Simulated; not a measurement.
# BiSe2: which structure is lowest, part 2 of 4

Aim: relax 2 candidate structures of BiSe2 by the same steps and rank them by energy.

DFT PBE, scalar-relativistic, plane waves, PAW. Earlier steps stand in the parts before.

**3. Coarse relaxation (candidate A)**

File input.yaml:

```yaml
crystal:
  lattice:
    - [-2.0581151644, 2.0581151644, 5.0488137628]
    - [2.0581151644, -2.0581151644, 5.0488137628]
    - [2.0581151644, 2.0581151644, -5.0488137628]
  atoms:
    - { symbol: Bi, position: [0.0, 0.0, 0.0] }
    - { symbol: Se, position: [0.665, 0.665, 0.0] }
    - { symbol: Se, position: [0.335, 0.335, 0.0] }
basis:
  ecutwfc: 420
kpoints:
  mp_grid: { grid: [6, 6, 6] }
hamiltonian:
  xc: pbe
scf:
  occupations: { method: gaussian, width: 0.1 }
  lower_state_search: "off"
output:
  forces: true
  stress: true
  eigenvalues: true
relax:
  adjacent_minimum: "off"
  f_tol: 0.04
  max_steps: 70
  cell: { stress_tol: 0.4 }
```

On the command line:

```bash
dft run input.yaml --threads 1 --pin off --max-ram 2560MiB --backend cpu --events-out ev --progress --plain --runs-dir out
```

Log:

```text
Warning: RAYON_NUM_THREADS=1 ignored (pool sized by the plan → 1); use --threads N
basis.fft_grid_basis auto: the FFT boxes are laid along the combinations [[1, 0, 1], [0, 1, 1], [0, 0, 1]] of the cell's own vectors, 4.116, 4.116 and 5.828 Å long. The dense box has 30×30×40 points. Along the cell's own vectors, as sized, it would have 40×40×40, 1.78 times as many. Of the 16 symmetry operations that the crystal satisfies within crystal.symmetry.tolerance (time reversal apart; of a slab, those that keep its plane) the dense box along the cell's own vectors carries 16, and the one as laid loses 12 of those. basis.fft_grid_basis: typed keeps the cell's own vectors: state it where this run's energies or levels are differenced outside the engine with another run's, or held beside a run that keeps those vectors.
Engine: dft, x86_64-unknown-linux-gnu
Pseudopotentials: kind: paw
Pseudopotential: Bi, paw, valence charge 15, recommended cutoff 420 eV (normal), Bi.paw
Pseudopotential: Se, paw, valence charge 16, recommended cutoff 420 eV (normal), Se.paw
Functional definition: PBE
  parameter kappa = 0.804
  parameter beta = 0.06672455060314922
  exchange = pbe_x(kappa = kappa, mu = beta*pi^2/3)
  correlation = pbe_c(beta = beta)
Crystal: 3 atoms, lattice volume = 85.544 Å³
Basis set: ecut = 420 eV, 1677 PW (Γ), FFT grids on a1+a3, a2+a3, a3, exchange–correlation on 60×60×80 points (8 copies of the dense FFT grid, shifted against one another)
Bands: 29, of which v1, the nominal top of the filled ones, is band 24 counted from 1 (23 counted from 0)
Symmetry: 16 space group operations
Space group: I4/mmm (ITA 139), of the structure as read, at distance tolerance 4.4e-5 Å
k-points: 30 of 216
Non-local potential: Bi, projectors of the file, l = 0: 2, l = 1: 2, l = 2: 2, l = 3: 2
Non-local potential: Se, projectors of the file, l = 0: 2, l = 1: 2, l = 2: 3, l = 3: 1
PAW form: soft (Blöchl's): semilocal exchange-correlation on the pseudo side does not see the compensation charge
PAW one-centre angular grid: Bi, 590 points (default); XC on 64 Gauss nodes
PAW one-centre angular grid: Se, 590 points (default); XC on 64 Gauss nodes
Initial density: superposition of atomic densities (neutral atoms: chi_scale 0, normalization atom), corrected by the library's trained network
Initial wavefunctions: pseudopotential atomic-orbital guess
Functional: x = pbe(κ = 0.804, μ = 0.2195149727645171), c = pbe(β = 0.06672455060314922)
SCF iter   1: F=—  HF=-23334.074694 eV  |F-HF|=—  |Δ(HF+E_count)|=         —  Δρ=2.03e-3  dr2=4.71e-3  ethr=1.77e-3  ⟨swp⟩=6.6  Hψ=3696  notcnv=0
preconditioner: auto → Kerker (q_TF=auto, 2.469 Å⁻¹)  [metal: Δε(μ)=0.040 eV  Ē_g=9.251 eV  σ=0.100 eV  W_gap=0.22  n_scr=22 (ndim 8)  ℏωp=16.6 eV  f_vac=0.000  D(μ)=3.17/eV (n_scr^D=32)]
SCF iter   2: F=—  HF=-23334.073109 eV  |F-HF|=—  |Δ(HF+E_count)|=   1.58e-3  Δρ=1.06e-3  dr2=1.26e-3  ethr=1.00e-5  ⟨swp⟩=2.0  Hψ=1312  notcnv=0
SCF iter   3: F=—  HF=-23334.072970 eV  |F-HF|=—  |Δ(HF+E_count)|=   1.39e-4  Δρ=2.62e-4  dr2=9.87e-5  ethr=2.68e-6  ⟨swp⟩=2.3  Hψ=1219  notcnv=0
SCF iter   4: F=—  HF=-23334.072949 eV  |F-HF|=—  |Δ(HF+E_count)|=   2.13e-5  Δρ=1.32e-4  dr2=2.09e-5  ethr=2.10e-7  ⟨swp⟩=2.0  Hψ=1537  notcnv=0
SCF iter   5: F=—  HF=-23334.072950 eV  |F-HF|=—  |Δ(HF+E_count)|=   1.60e-6  Δρ=5.05e-5  dr2=3.33e-6  ethr=4.44e-8  ⟨swp⟩=3.0  Hψ=1414  notcnv=0
SCF iter   6: F=—  HF=-23334.072951 eV  |F-HF|=—  |Δ(HF+E_count)|=   4.18e-7  Δρ=2.03e-5  dr2=5.31e-7  ethr=7.08e-9  ⟨swp⟩=3.0  Hψ=1634  notcnv=0
SCF iter   7: F=-23334.072951 eV  HF=-23334.072951 eV  |F-HF|=1.42e-8  |Δ(HF+E_count)|=   3.19e-7  Δρ=6.00e-6  dr2=4.43e-8  ethr=2.13e-10  ⟨swp⟩=9.3  Hψ=3759  notcnv=0
SCF 1 converged in 7 iterations: F = -23334.072951 eV  dr2 = 4.43e-8
relax step   1: F+E_penalty+E_count = -23334.07295108 eV  Δ(F+E_penalty+E_count) = +0.000e0 eV  max|allowed force component| = 5.681e-1 eV/Å  Δτ_max = 0.0000 Å  P = -7.016 GPa  Ω = 85.544 Å³  (7 SCF iters, dr2 threshold 1.00e-7 eV, accepted)
Crystal: 3 atoms, lattice volume = 74.068 Å³
Basis set: ecut = 420 eV, 1493 PW (Γ), FFT grids on a1+a3, a2+a3, a3, exchange–correlation on 60×60×80 points (8 copies of the dense FFT grid, shifted against one another)
Initial density: handed on by an earlier stage of this run
Initial wavefunctions: those handed on with the density
iter 1 solved again at ethr=5.32e-5 eV; its pass at ethr=3.10e-3 eV (dr2=2.50e-2 eV) is discarded
SCF iter   1: F=—  HF=-23334.444290 eV  |F-HF|=—  |Δ(HF+E_count)|=         —  Δρ=4.65e-3  dr2=2.44e-2  ethr=5.32e-5  ⟨swp⟩=1.8  Hψ=4500  notcnv=0
preconditioner: auto → Kerker (q_TF=auto, 2.529 Å⁻¹)  [metal: Δε(μ)=0.053 eV  Ē_g=9.930 eV  σ=0.100 eV  W_gap=0.28  n_scr=22 (ndim 8)  ℏωp=17.8 eV  f_vac=0.000  D(μ)=3.02/eV (n_scr^D=32)]
SCF iter   2: F=—  HF=-23334.440157 eV  |F-HF|=—  |Δ(HF+E_count)|=   4.13e-3  Δρ=2.87e-3  dr2=8.85e-3  ethr=5.18e-5  ⟨swp⟩=1.0  Hψ=870  notcnv=0
SCF iter   3: F=—  HF=-23334.438587 eV  |F-HF|=—  |Δ(HF+E_count)|=   1.57e-3  Δρ=6.66e-4  dr2=6.00e-4  ethr=1.88e-5  ⟨swp⟩=2.6  Hψ=1248  notcnv=0
SCF iter   4: F=—  HF=-23334.438558 eV  |F-HF|=—  |Δ(HF+E_count)|=   2.85e-5  Δρ=1.82e-4  dr2=4.52e-5  ethr=1.28e-6  ⟨swp⟩=3.0  Hψ=1550  notcnv=0
SCF iter   5: F=—  HF=-23334.438539 eV  |F-HF|=—  |Δ(HF+E_count)|=   1.95e-5  Δρ=7.65e-5  dr2=7.18e-6  ethr=9.61e-8  ⟨swp⟩=2.0  Hψ=1578  notcnv=0
SCF iter   6: F=—  HF=-23334.438537 eV  |F-HF|=—  |Δ(HF+E_count)|=   2.26e-6  Δρ=3.78e-5  dr2=1.43e-6  ethr=1.53e-8  ⟨swp⟩=2.0  Hψ=1577  notcnv=0
SCF iter   7: F=-23334.438537 eV  HF=-23334.438537 eV  |F-HF|=1.32e-8  |Δ(HF+E_count)|=   3.03e-7  Δρ=1.12e-5  dr2=1.52e-7  ethr=6.38e-10  ⟨swp⟩=6.2  Hψ=3580  notcnv=0
SCF 2 converged in 7 iterations: F = -23334.438537 eV  dr2 = 1.52e-7
relax step   2: F+E_penalty+E_count = -23334.43853698 eV  Δ(F+E_penalty+E_count) = -3.656e-1 eV  max|allowed force component| = 1.596e-1 eV/Å  Δτ_max = 0.0982 Å  P = +0.359 GPa  Ω = 74.068 Å³  energy of the carried Pulay correction = +1.395e-3 eV  (7 SCF iters, dr2 threshold 3.00e-7 eV, accepted)
Crystal: 3 atoms, lattice volume = 73.381 Å³
Basis set: ecut = 420 eV, 1453 PW (Γ), FFT grids on a1+a3, a2+a3, a3, exchange–correlation on 60×60×80 points (8 copies of the dense FFT grid, shifted against one another)
iter 1 solved again at ethr=1.20e-5 eV; its pass at ethr=3.10e-3 eV (dr2=5.64e-3 eV) is discarded
SCF iter   1: F=—  HF=-23334.494758 eV  |F-HF|=—  |Δ(HF+E_count)|=         —  Δρ=2.09e-3  dr2=5.74e-3  ethr=1.20e-5  ⟨swp⟩=2.0  Hψ=5145  notcnv=0
preconditioner: auto → Kerker (q_TF=auto, 2.533 Å⁻¹)  [metal: Δε(μ)=0.055 eV  Ē_g=10.028 eV  σ=0.100 eV  W_gap=0.30  n_scr=24 (ndim 8)  ℏωp=17.9 eV  f_vac=0.000  D(μ)=2.47/eV (n_scr^D=14)]
SCF iter   2: F=—  HF=-23334.494159 eV  |F-HF|=—  |Δ(HF+E_count)|=   5.99e-4  Δρ=1.27e-3  dr2=2.48e-3  ethr=1.20e-5  ⟨swp⟩=1.0  Hψ=870  notcnv=0
SCF iter   3: F=—  HF=-23334.493753 eV  |F-HF|=—  |Δ(HF+E_count)|=   4.06e-4  Δρ=2.66e-4  dr2=1.50e-4  ethr=5.28e-6  ⟨swp⟩=2.0  Hψ=1025  notcnv=0
SCF iter   4: F=—  HF=-23334.493710 eV  |F-HF|=—  |Δ(HF+E_count)|=   4.34e-5  Δρ=1.56e-4  dr2=3.20e-5  ethr=3.20e-7  ⟨swp⟩=2.0  Hψ=1575  notcnv=0
SCF iter   5: F=—  HF=-23334.493703 eV  |F-HF|=—  |Δ(HF+E_count)|=   6.45e-6  Δρ=6.16e-5  dr2=3.09e-6  ethr=6.80e-8  ⟨swp⟩=2.0  Hψ=1577  notcnv=0
SCF iter   6: F=-23334.493705 eV  HF=-23334.493704 eV  |F-HF|=1.00e-7  |Δ(HF+E_count)|=   1.15e-6  Δρ=1.53e-5  dr2=2.17e-7  ethr=6.38e-10  ⟨swp⟩=4.2  Hψ=3867  notcnv=0
SCF 3 converged in 6 iterations: F = -23334.493705 eV  dr2 = 2.17e-7
relax step   3: F+E_penalty+E_count = -23334.49370452 eV  Δ(F+E_penalty+E_count) = -5.517e-2 eV  max|allowed force component| = 2.110e-2 eV/Å  Δτ_max = 0.0413 Å  P = +1.426 GPa  Ω = 73.381 Å³  energy of the carried Pulay correction = +1.485e-3 eV  (6 SCF iters, dr2 threshold 3.00e-7 eV, accepted)
Crystal: 3 atoms, lattice volume = 74.891 Å³
Basis set: ecut = 420 eV, 1461 PW (Γ), FFT grids on a1+a3, a2+a3, a3, exchange–correlation on 60×60×80 points (8 copies of the dense FFT grid, shifted against one another)
iter 1 solved again at ethr=1.20e-5 eV; its pass at ethr=3.10e-3 eV (dr2=5.64e-3 eV) is discarded
SCF iter   1: F=—  HF=-23334.541362 eV  |F-HF|=—  |Δ(HF+E_count)|=         —  Δρ=2.19e-3  dr2=5.39e-3  ethr=1.20e-5  ⟨swp⟩=2.0  Hψ=5388  notcnv=0
preconditioner: auto → Kerker (q_TF=auto, 2.524 Å⁻¹)  [metal: Δε(μ)=0.031 eV  Ē_g=9.972 eV  σ=0.100 eV  W_gap=0.17  n_scr=24 (ndim 8)  ℏωp=17.7 eV  f_vac=0.000  D(μ)=1.69/eV (n_scr^D=10)]
SCF iter   2: F=—  HF=-23334.540826 eV  |F-HF|=—  |Δ(HF+E_count)|=   5.36e-4  Δρ=1.33e-3  dr2=2.47e-3  ethr=1.15e-5  ⟨swp⟩=1.0  Hψ=870  notcnv=0
SCF iter   3: F=—  HF=-23334.540435 eV  |F-HF|=—  |Δ(HF+E_count)|=   3.91e-4  Δρ=2.36e-4  dr2=8.39e-5  ethr=5.27e-6  ⟨swp⟩=2.0  Hψ=1054  notcnv=0
SCF iter   4: F=—  HF=-23334.540460 eV  |F-HF|=—  |Δ(HF+E_count)|=   2.51e-5  Δρ=1.45e-4  dr2=2.48e-5  ethr=1.79e-7  ⟨swp⟩=2.0  Hψ=1575  notcnv=0
SCF iter   5: F=—  HF=-23334.540457 eV  |F-HF|=—  |Δ(HF+E_count)|=   3.41e-6  Δρ=4.51e-5  dr2=3.24e-6  ethr=5.28e-8  ⟨swp⟩=2.0  Hψ=1576  notcnv=0
SCF iter   6: F=-23334.540457 eV  HF=-23334.540457 eV  |F-HF|=1.05e-7  |Δ(HF+E_count)|=   3.56e-8  Δρ=1.52e-5  dr2=1.39e-7  ethr=6.38e-10  ⟨swp⟩=5.0  Hψ=4411  notcnv=0
SCF 4 converged in 6 iterations: F = -23334.540457 eV  dr2 = 1.39e-7
relax step   4: F+E_penalty+E_count = -23334.54045669 eV  Δ(F+E_penalty+E_count) = -4.675e-2 eV  max|allowed force component| = 1.540e-2 eV/Å  Δτ_max = 0.0242 Å  P = +0.739 GPa  Ω = 74.891 Å³  energy of the carried Pulay correction = +1.288e-3 eV  (6 SCF iters, dr2 threshold 3.00e-7 eV, accepted)
Crystal: 3 atoms, lattice volume = 76.000 Å³
iter 1 solved again at ethr=4.24e-7 eV; its pass at ethr=3.10e-3 eV (dr2=1.99e-4 eV) is discarded
SCF iter   1: F=—  HF=-23334.544135 eV  |F-HF|=—  |Δ(HF+E_count)|=         —  Δρ=4.54e-4  dr2=1.87e-4  ethr=4.24e-7  ⟨swp⟩=3.1  Hψ=5856  notcnv=0
preconditioner: auto → Kerker (q_TF=auto, 2.518 Å⁻¹)  [metal: Δε(μ)=0.090 eV  Ē_g=9.912 eV  σ=0.100 eV  W_gap=0.41  n_scr=24 (ndim 8)  ℏωp=17.6 eV  f_vac=0.000  D(μ)=1.85/eV (n_scr^D=10)]
SCF iter   2: F=—  HF=-23334.544110 eV  |F-HF|=—  |Δ(HF+E_count)|=   2.48e-5  Δρ=2.75e-4  dr2=6.53e-5  ethr=3.98e-7  ⟨swp⟩=1.0  Hψ=870  notcnv=0
SCF iter   3: F=—  HF=-23334.544099 eV  |F-HF|=—  |Δ(HF+E_count)|=   1.14e-5  Δρ=5.54e-5  dr2=3.33e-6  ethr=1.39e-7  ⟨swp⟩=2.1  Hψ=1242  notcnv=0
SCF iter   4: F=—  HF=-23334.544099 eV  |F-HF|=—  |Δ(HF+E_count)|=   2.63e-7  Δρ=1.65e-5  dr2=3.10e-7  ethr=7.09e-9  ⟨swp⟩=2.0  Hψ=1575  notcnv=0
SCF iter   5: F=-23334.544099 eV  HF=-23334.544099 eV  |F-HF|=1.57e-8  |Δ(HF+E_count)|=   2.05e-7  Δρ=9.90e-6  dr2=7.99e-8  ethr=6.38e-10  ⟨swp⟩=6.8  Hψ=4529  notcnv=0
SCF 5 converged in 5 iterations: F = -23334.544099 eV  dr2 = 7.99e-8
relax step   5: F+E_penalty+E_count = -23334.54409875 eV  Δ(F+E_penalty+E_count) = -3.642e-3 eV  max|allowed force component| = 4.189e-2 eV/Å  Δτ_max = 0.0062 Å  P = +0.026 GPa  Ω = 76.000 Å³  energy of the carried Pulay correction = +1.146e-3 eV  (5 SCF iters, dr2 threshold 3.00e-7 eV, accepted)
Crystal: 3 atoms, lattice volume = 76.341 Å³
Basis set: ecut = 420 eV, 1485 PW (Γ), FFT grids on a1+a3, a2+a3, a3, exchange–correlation on 60×60×80 points (8 copies of the dense FFT grid, shifted against one another)
iter 1 solved again at ethr=3.97e-7 eV; its pass at ethr=3.10e-3 eV (dr2=1.86e-4 eV) is discarded
SCF iter   1: F=—  HF=-23334.544808 eV  |F-HF|=—  |Δ(HF+E_count)|=         —  Δρ=4.32e-4  dr2=1.50e-4  ethr=3.97e-7  ⟨swp⟩=3.1  Hψ=5029  notcnv=0
preconditioner: auto → Kerker (q_TF=auto, 2.516 Å⁻¹)  [metal: Δε(μ)=0.109 eV  Ē_g=9.902 eV  σ=0.100 eV  W_gap=0.48  n_scr=24 (ndim 8)  ℏωp=17.5 eV  f_vac=0.000  D(μ)=1.85/eV (n_scr^D=10)]
SCF iter   2: F=—  HF=-23334.544780 eV  |F-HF|=—  |Δ(HF+E_count)|=   2.85e-5  Δρ=2.22e-4  dr2=3.98e-5  ethr=3.19e-7  ⟨swp⟩=1.1  Hψ=874  notcnv=0
SCF iter   3: F=—  HF=-23334.544765 eV  |F-HF|=—  |Δ(HF+E_count)|=   1.50e-5  Δρ=3.65e-5  dr2=9.19e-7  ethr=8.47e-8  ⟨swp⟩=2.0  Hψ=1577  notcnv=0
SCF iter   4: F=—  HF=-23334.544765 eV  |F-HF|=—  |Δ(HF+E_count)|=   2.29e-8  Δρ=2.10e-5  dr2=2.92e-7  ethr=2.33e-10  ⟨swp⟩=8.0  Hψ=5058  notcnv=0
SCF iter   5: F=-23334.544765 eV  HF=-23334.544765 eV  |F-HF|=2.40e-8  |Δ(HF+E_count)|=   1.22e-7  Δρ=6.99e-6  dr2=4.30e-8  ethr=2.33e-10  ⟨swp⟩=5.0  Hψ=3228  notcnv=0
SCF 6 converged in 5 iterations: F = -23334.544765 eV  dr2 = 4.30e-8
relax step   6: F+E_penalty+E_count = -23334.54476503 eV  Δ(F+E_penalty+E_count) = -6.663e-4 eV  max|allowed force component| = 1.454e-2 eV/Å  Δτ_max = 0.0117 Å  P = +0.014 GPa  Ω = 76.341 Å³  energy of the carried Pulay correction = +1.103e-3 eV  (5 SCF iters, dr2 threshold 1.10e-7 eV, accepted)
Basis set: ecut = 420 eV, 1485 PW (Γ), FFT grids on a1+a3, a2+a3, a3, exchange–correlation on 54×54×80 points (8 copies of the dense FFT grid, shifted against one another)
Initial wavefunctions: pseudopotential atomic-orbital guess (no wavefunctions were taken with the density)
iter 1 solved again at ethr=9.38e-8 eV; its pass at ethr=3.10e-3 eV (dr2=4.41e-5 eV) is discarded
SCF iter   1: F=—  HF=-23334.542635 eV  |F-HF|=—  |Δ(HF+E_count)|=         —  Δρ=4.48e-4  dr2=4.89e-6  ethr=9.38e-8  ⟨swp⟩=3.2  Hψ=6010  notcnv=0
preconditioner: auto → Kerker (q_TF=auto, 2.516 Å⁻¹)  [metal: Δε(μ)=0.107 eV  Ē_g=9.902 eV  σ=0.100 eV  W_gap=0.47  n_scr=24 (ndim 8)  ℏωp=17.5 eV  f_vac=0.000  D(μ)=1.85/eV (n_scr^D=10)]
SCF iter   2: F=—  HF=-23334.543530 eV  |F-HF|=—  |Δ(HF+E_count)|=   8.94e-4  Δρ=2.28e-4  dr2=1.35e-6  ethr=1.04e-8  ⟨swp⟩=3.0  Hψ=1618  notcnv=0
SCF iter   3: F=—  HF=-23334.543812 eV  |F-HF|=—  |Δ(HF+E_count)|=   2.82e-4  Δρ=2.58e-5  dr2=4.11e-8  ethr=2.87e-9  ⟨swp⟩=2.0  Hψ=1191  notcnv=0
SCF iter   4: F=—  HF=-23334.543815 eV  |F-HF|=—  |Δ(HF+E_count)|=   3.29e-6  Δρ=3.17e-6  dr2=6.09e-9  ethr=8.74e-11  ⟨swp⟩=2.0  Hψ=1576  notcnv=0
SCF iter   5: F=-23334.543815 eV  HF=-23334.543815 eV  |F-HF|=1.17e-9  |Δ(HF+E_count)|=   9.25e-9  Δρ=9.44e-7  dr2=9.57e-10  ethr=4.09e-12  ⟨swp⟩=5.9  Hψ=3424  notcnv=0
SCF 7 converged in 5 iterations: F = -23334.543815 eV  dr2 = 9.57e-10
relax step   7: F+E_penalty+E_count = -23334.54381549 eV  Δ(F+E_penalty+E_count) = +9.495e-4 eV  max|allowed force component| = 1.447e-2 eV/Å  Δτ_max = 0.0000 Å  P = +0.010 GPa  Ω = 76.341 Å³  stress off target by 1.94e-2 GPa  SCF on the basis re-selected at this cell (its energy is not comparable with the rows above)  (5 SCF iters)
basis re-selected at this cell: Δ(F+E_penalty+E_count) = +9.495e-4 eV, ΔP = -0.004 GPa vs the last step (what re-selecting the basis moved, of the pressure what is left beyond the Pulay correction that the steps carried, after the strain that the cell walked since its last selection, with what the two solves' SCF thresholds leave and, on support functions, any second-order correction that the steps lacked; it is no measure of the basis error at this ecutwfc). The dense FFT grid was sized anew with the basis: this SCF ran on 27×27×40 points, the steps before it on 30×30×40, so part of this shift can come from that change (see relax.cell in the input reference). This SCF's stress stands 1.94e-2 GPa from its target on what of the cell is left free (relax.cell.stress_tol is 4.00e-1 GPa) and its largest allowed force component is 1.45e-2 eV/Å (relax.f_tol is 4.00e-2 eV/Å): within both
SCF converged after 5 iterations
Free energy (F): -23334.543815 eV
Harris-Foulkes:  -23334.543815 eV  (|F-HF|=1.17e-9)
Internal energy: -23334.534567 eV  (E = F + TS)
E sigma→0 (E₀):  -23334.539191 eV
Entropy (-TS):   -0.009248 eV (-3.083 meV/atom)
Fermi energy:    10.052012 eV
--- Per-component energies (eV) ---
  E_band       = -806.018860
  E_kinetic    = 535.568198
  E_local      = -5926.258499  (includes V_loc(G=0)·N_el)
  E_nonlocal   = -628.331295
  E_hartree    = 2701.240456
  E_xc         = -359.315454
  E_vxc        = -339.879315  (∫ρ·V_xc dr)
  E_paw        = -14486.025851  (= ΣΔE_a)
  E_vpaw       = 150.401375  (= ΣTr[D̂ρ^β])
  E_aug_tail   = -0.001617  (compensation charges beyond the density's cutoff)
  E_ewald      = -5171.410506
  E_smearing   = -0.009248  (= −TS)
  E_closure    = -0.000000  (closes the sum)
  Σ components = -23334.543815   (vs F -23334.543815, Δ=0.00e0)
--- Forces (eV/Å), atoms counted from 1 ---
  atom   1  Bi     0.00000000     0.00000000    -0.00000000
  atom   2  Se     0.00000000    -0.00000000    -0.01447163
  atom   3  Se    -0.00000000    -0.00000000     0.01447163
  max |Σ_I F_I| component: 1.21e-17 eV/Å
--- Stress (GPa, compression-positive) ---
        0.019428       0.000000       0.000000
        0.000000       0.019428      -0.000000
       -0.000000       0.000000      -0.008023
  P = ⅓ Tr σ = 0.0103 GPa (0.103 kbar)
--- Band table (eV; the first three rows and the last of 30) ---
  k-point 0: bands = ["-37.4020", "-37.3985", "-37.3854", "-37.3854", "-37.3852", "-37.3852", "-37.3410", "-37.3406", "-37.3402", "-37.3400", "-13.2522", "-13.2111", "-13.1791", "-13.1791", "-13.1768", "-4.5151", "-1.6967", "0.5572", "6.6253", "8.0376", "8.0376", "8.3797", "8.8540", "8.8540", "13.3409", "14.4367", "14.4367", "14.9684", "15.8698"]
  k-point 1: bands = ["-37.4020", "-37.3984", "-37.3856", "-37.3855", "-37.3852", "-37.3851", "-37.3410", "-37.3403", "-37.3402", "-37.3400", "-13.2290", "-13.2014", "-13.1881", "-13.1851", "-13.1837", "-4.0502", "-1.6029", "0.2673", "5.7427", "6.8636", "7.0813", "8.1077", "9.8678", "10.7855", "11.9940", "13.2343", "13.9362", "17.3480", "17.5685"]
  k-point 2: bands = ["-37.4020", "-37.3981", "-37.3864", "-37.3856", "-37.3852", "-37.3845", "-37.3409", "-37.3406", "-37.3397", "-37.3397", "-13.2155", "-13.1942", "-13.1931", "-13.1829", "-13.1816", "-2.8916", "-1.5263", "-0.2011", "5.7303", "6.2597", "6.6944", "6.8792", "7.0649", "10.5971", "12.4970", "12.5662", "13.7158", "17.8867", "18.6301"]
  k-point 29: bands = ["-37.4026", "-37.3979", "-37.3865", "-37.3865", "-37.3842", "-37.3842", "-37.3409", "-37.3406", "-37.3401", "-37.3401", "-13.2522", "-13.2109", "-13.1788", "-13.1788", "-13.1768", "-3.9177", "-2.9100", "0.8826", "7.3085", "7.3085", "8.6013", "9.1269", "10.2566", "10.2566", "10.7252", "13.6958", "13.6958", "14.1971", "15.5834"]
--- Relaxed structure (6 steps of the walk, 6 accepted, 1 SCFs on fresh bases) ---
  F+E_penalty+E_count = -23334.54381549 eV   max|allowed force component| = 1.447e-2 eV/Å   (the final SCF, on the basis selected at the relaxed cell)
  cell:  # Å, volume = 76.3408 Å³
    - [-1.897983997363833, 1.897983997363833, 5.297993602418708]
    - [1.897983997363833, -1.897983997363833, 5.297993602418708]
    - [1.897983997363833, 1.897983997363833, -5.297993602418708]
  atoms:
    - { symbol: Bi, position: [-3.149577823663258e-19, -3.149577823663258e-19, 2.924292663654071e-35] }
    - { symbol: Se, position: [0.6470214623318561, 0.6470214623318561, -1.3546146531576963e-35] }
    - { symbol: Se, position: [0.35297853766814385, 0.35297853766814385, 6.539417172175326e-37] }
```

Wall time 36 s (1 thread of Intel Xeon Platinum 8259CL at 2.50GHz (Skylake/Cascade Lake), shared host); peak memory 0.46 GiB.

Step by step:

| step | energy from step 1 (eV/cell) | largest force component (eV/Å) | pressure (GPa) | volume (Å³) |
| --- | --- | --- | --- | --- |
| 1 | 0.0000 | 0.5681 | -7.02 | 85.54 |
| 2 | -0.3656 | 0.1596 | 0.36 | 74.07 |
| 3 | -0.4208 | 0.0211 | 1.43 | 73.38 |
| 4 | -0.4675 | 0.0154 | 0.74 | 74.89 |
| 5 | -0.4711 | 0.0419 | 0.03 | 76.00 |
| 6 | -0.4718 | 0.0145 | 0.01 | 76.34 |
| 7 | -0.4709 | 0.0145 | 0.01 | 76.34 |

Step 1 is the start. Step 7 repeats the geometry before it on a plane-wave basis chosen anew for that cell, so its energy need not be comparable with the rows above.

Lengths and angles in the start's conventional setting:

|  | before | after | change |
| --- | --- | --- | --- |
| a (Å) | 4.116 | 3.796 | -7.8 % |
| b (Å) | 4.116 | 3.796 | -7.8 % |
| c (Å) | 10.098 | 10.596 | +4.9 % |
| volume (Å³/atom) | 28.51 | 25.45 | -10.8 % |
| shortest distance (Å) | 3.332 | 3.103 | -6.9 % |
| space group (0.01 Å) | I4/mmm | I4/mmm | same |

Forces and stress were held to the start's 16 operations: a distortion of lower symmetry was not tested.

(Continued in part 3 of 4.)
